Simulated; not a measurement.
# interstitial F in Si: molecular dynamics, part 3 of 3

Aim: see whether the interstitial stays in its void or moves on. The start is relaxed first. Runs: 90 steps of 3 fs under a Nosé-Hoover thermostat at 1500 K; 50 steps of 2 fs under a Nosé-Hoover thermostat at 2100 K. The host cell (diamond) has 16 atoms; the extra atom is the last.

DFT PBE+D3(BJ), plane waves, PAW, scalar-relativistic, collinear spin. The steps go on from the part before.

## Step 11: Frames from the trajectory

Positions (Å) and forces (eV/Å):

```xyz
17
Lattice="0.000 5.430 5.430 5.430 0.000 5.430 5.430 5.430 0.000" Properties=species:S:1:pos:R:3:forces:R:3 pbc="T T T" time_fs=16.0 T=1940 dE=0.3318
Si   -0.009    0.113   -0.113    0.702   -1.668    0.983
Si    1.516    1.260    1.273   -2.110    1.070    0.317
Si    2.638    2.813    0.146    0.038    0.734   -1.554
Si    4.175    4.016    1.332    0.277    0.388    1.082
Si    2.422   -0.092    2.773   -0.048   -1.764    0.566
Si    3.948    1.113    3.923   -1.125   -0.141    1.093
Si    5.297    2.225    2.670    1.688    2.902   -1.508
Si    6.260    4.040    4.338    1.437   -0.314   -0.862
Si    0.113    2.945    2.540    0.885   -1.506    0.501
Si    1.383    4.042    4.076    0.852   -0.130    0.645
Si    2.879    5.357    2.916    0.834   -0.630   -0.233
Si    4.035    7.160    3.995    0.252   -0.255   -0.133
Si    2.969    2.655    5.320   -1.505    0.688    0.522
Si    4.132    4.287    6.776   -2.135   -1.311    0.546
Si    5.166    5.726    5.556    1.585    1.495   -1.243
Si    7.117    6.706    6.955   -0.491    0.931   -1.333
F     8.493    8.117    7.902   -1.135   -0.488    0.612
17
Lattice="0.000 5.430 5.430 5.430 0.000 5.430 5.430 5.430 0.000" Properties=species:S:1:pos:R:3:forces:R:3 pbc="T T T" time_fs=34.0 T=1723 dE=0.8006
Si   -0.064    0.151    0.053    0.868    0.472   -0.905
Si    1.455    1.283    1.433   -1.329    1.353    0.060
Si    2.631    2.831    0.262    0.963   -0.034   -1.600
Si    4.370    4.081    1.348   -2.193   -0.935    1.303
Si    2.435   -0.278    2.692    0.234   -0.716    1.383
Si    3.696    1.101    4.125    0.966    0.023   -1.403
Si    5.174    2.300    2.565    1.531   -0.407    0.815
Si    6.362    3.725    4.249    0.533    1.165   -0.602
Si    0.099    3.002    2.497    0.780   -1.564    1.518
Si    1.332    4.205    4.121   -1.686    0.203   -0.717
Si    2.996    5.229    3.019    0.600    0.948   -1.595
Si    4.088    7.036    4.068   -0.180    1.747   -0.468
Si    2.799    2.906    5.079    0.282   -0.789    2.345
Si    4.121    4.258    6.672   -1.073    0.330   -0.691
Si    5.309    5.760    5.367    1.528   -1.443    0.873
Si    7.254    6.782    6.980   -0.434    0.858   -0.253
F     8.464    8.107    7.820   -1.390   -1.211   -0.063
17
Lattice="0.000 5.430 5.430 5.430 0.000 5.430 5.430 5.430 0.000" Properties=species:S:1:pos:R:3:forces:R:3 pbc="T T T" time_fs=50.0 T=1513 dE=1.2805
Si   -0.045    0.204    0.143   -0.857    0.821   -0.699
Si    1.291    1.407    1.572    2.303   -1.468   -0.693
Si    2.700    2.847    0.222    0.254   -0.940   -0.342
Si    4.372    4.077    1.461   -1.322   -0.139   -1.036
Si    2.462   -0.508    2.740   -0.432    2.067    0.225
Si    3.542    1.093    4.201    1.147    0.248   -0.866
Si    5.212    2.350    2.526    1.125   -2.028    1.442
Si    6.509    3.543    4.117   -0.141    1.830    0.164
Si    0.137    2.929    2.591   -2.358    1.456    0.981
Si    1.170    4.363    4.104    0.084    0.219   -1.274
Si    3.143    5.192    2.987   -1.407    1.342    0.130
Si    4.133    7.057    4.103    0.596    0.374    0.253
Si    2.653    3.069    5.058    0.630   -1.543    0.806
Si    4.016    4.245    6.534    1.589    0.460    0.154
Si    5.571    5.693    5.250   -0.016   -1.358    0.698
Si    7.326    6.915    6.963   -2.033   -2.081   -1.220
F     8.266    7.954    7.758    0.839    0.740    1.278
17
Lattice="0.000 5.430 5.430 5.430 0.000 5.430 5.430 5.430 0.000" Properties=species:S:1:pos:R:3:forces:R:3 pbc="T T T" time_fs=66.0 T=1594 dE=1.1949
Si   -0.090    0.321    0.173   -1.199   -0.234   -0.027
Si    1.291    1.439    1.661    1.592   -0.567   -0.609
Si    2.792    2.791    0.151   -0.747   -0.633    0.794
Si    4.266    4.039    1.504    0.565   -0.741   -1.189
Si    2.472   -0.570    2.803    0.975    3.008   -1.414
Si    3.487    1.108    4.198    1.117    0.586   -0.484
Si    5.331    2.248    2.599   -0.938   -0.513    0.298
Si    6.641    3.508    4.007   -0.891    0.958    1.694
Si    0.008    2.950    2.757   -0.779    1.018   -1.387
Si    1.014    4.543    3.988    2.072    0.001    0.051
Si    3.177    5.270    2.962   -1.897    1.058    1.025
Si    4.221    7.105    4.154    0.528   -2.050    0.681
Si    2.549    3.105    5.112   -0.545   -0.853   -0.365
Si    4.026    4.272    6.409    1.391    0.396    0.974
Si    5.842    5.509    5.196   -0.945   -0.268    0.450
Si    7.232    6.889    6.834   -0.881   -1.159   -0.812
F     8.163    7.880    7.855    0.583   -0.007    0.321
17
Lattice="0.000 5.430 5.430 5.430 0.000 5.430 5.430 5.430 0.000" Properties=species:S:1:pos:R:3:forces:R:3 pbc="T T T" time_fs=84.0 T=1754 dE=1.0363
Si   -0.243    0.429    0.203    0.721   -1.122    0.287
Si    1.438    1.415    1.693   -1.183    0.762   -0.629
Si    2.823    2.657    0.145   -0.792   -0.325    0.708
Si    4.184    3.948    1.458    0.413    0.722    0.846
Si    2.561   -0.360    2.744    0.306    0.339   -0.857
Si    3.544    1.193    4.142    0.825    1.159   -0.101
Si    5.386    2.077    2.723   -0.982    0.991   -0.048
Si    6.731    3.555    4.012    0.852   -0.959   -0.942
Si   -0.214    3.086    2.812    1.258   -0.047   -1.626
Si    1.021    4.746    3.862    0.215   -0.491    1.269
Si    3.040    5.453    3.003    0.166   -0.329   -1.097
Si    4.377    6.963    4.281    0.273   -1.396    0.136
Si    2.396    3.059    5.149    0.504   -0.056   -0.087
Si    4.163    4.329    6.362   -0.630   -0.747    0.858
Si    6.038    5.282    5.184   -2.517    1.018    0.377
Si    7.011    6.711    6.594    0.699    0.759    1.349
F     8.173    7.858    8.061   -0.127   -0.278   -0.440
17
Lattice="0.000 5.430 5.430 5.430 0.000 5.430 5.430 5.430 0.000" Properties=species:S:1:pos:R:3:forces:R:3 pbc="T T T" time_fs=100.0 T=1300 dE=2.1392
Si   -0.334    0.430    0.253    1.175   -1.127    0.146
Si    1.476    1.456    1.666   -2.775    0.791   -0.520
Si    2.788    2.510    0.199    0.818    0.610   -0.695
Si    4.149    3.914    1.470    0.118    0.719    0.505
Si    2.684   -0.123    2.612    0.299   -1.813    0.751
Si    3.664    1.365    4.085   -0.948    0.090    0.940
Si    5.356    2.006    2.825    1.161    1.759   -1.193
Si    6.874    3.529    3.957    1.294   -0.767   -1.599
Si   -0.307    3.207    2.726    1.900   -1.266    1.149
Si    1.053    4.885    3.859   -1.690   -1.266    1.459
Si    2.920    5.613    2.956    1.440    0.447   -1.344
Si    4.534    6.705    4.412   -0.983    1.061   -0.897
Si    2.292    3.005    5.171    0.792    0.443   -0.143
Si    4.240    4.326    6.396   -2.086   -0.463    0.071
Si    6.003    5.142    5.198   -1.380   -0.506   -0.518
Si    6.868    6.615    6.495    0.904    1.551    2.083
F     8.166    7.794    8.190   -0.039   -0.264   -0.195
```

On run 2: Against a set 2100 K the second half averages 1556 K with a spread of 184 K (in equilibrium 17 atoms would scatter by about 429 K, over a far longer run); 81 meV/atom has gone into potential energy, and a thermostat that acts over some 100 fs has not made it up in 100 fs. The conserved energy strays from its start by at most 0.44 meV/atom, 0.2 % of the mean kinetic energy, so a step of 2 fs is short enough over this time. The atom that moves most swings out by 1.15 Å (the median distance to the nearest neighbour, bonds to H left out, is 2.24 Å), and none ends a neighbour distance from its start. The interstitial F17 strays up to 0.39 Å from where this run began and ends 0.37 Å from it (the host's drift taken out), so it has kept its site.

## Step 12: Results

What follows sums up all 3 parts.

| quantity | value |
| --- | --- |
| relaxation of the start | 8 moves, 0.071 eV lower |
| run 1: length | 90 steps of 3 fs |
| run 1: temperature, first and last step | 1500 and 786 K |
| run 1: temperature, second half | mean 942 K, from 712 to 1202 K |
| run 1: potential energy, second half | +113 meV/atom from this run's first step |
| run 1: largest change of the conserved energy | 1.87 meV/atom |
| run 1: mean square displacement, second half | F 0.137, Si 0.068 Å² |
| run 2: length | 50 steps of 2 fs |
| run 2: temperature, first and last step | 2100 and 1300 K |
| run 2: temperature, second half | mean 1556 K, from 1296 to 1818 K |
| run 2: potential energy, second half | +81 meV/atom from this run's first step |
| run 2: largest change of the conserved energy | 0.44 meV/atom |
| run 2: mean square displacement, second half | Si 0.380, F 0.104 Å² |

In words: Mean temperatures of the second halves: 942 K, 1556 K. In the last run: the interstitial F17 strays up to 0.39 Å from where this run began and ends 0.37 Å from it (the host's drift taken out), so it has kept its site. A run of 100 fs with 17 atoms shows the motion but fixes no equilibrium value. The settings are cheap ones for dynamics (low accuracy level or one k-point).

Wall time of the runs with 17 atoms in the input: PBE-D3(BJ) relaxation, 2 min; PBE-D3(BJ) dynamics run (2 runs), 8.2 to 9.3 min each. They ran on one thread of Intel Xeon Platinum 8488C (Sapphire Rapids). Launch command: `dft run input.yaml --threads 1 --pin off --max-ram 3072MiB --backend cpu --events-out ev --progress --plain --runs-dir out`. The times give a sense of scale, and aren't a controlled comparison. The machines were shared, so the times are rough. The program was a development build.
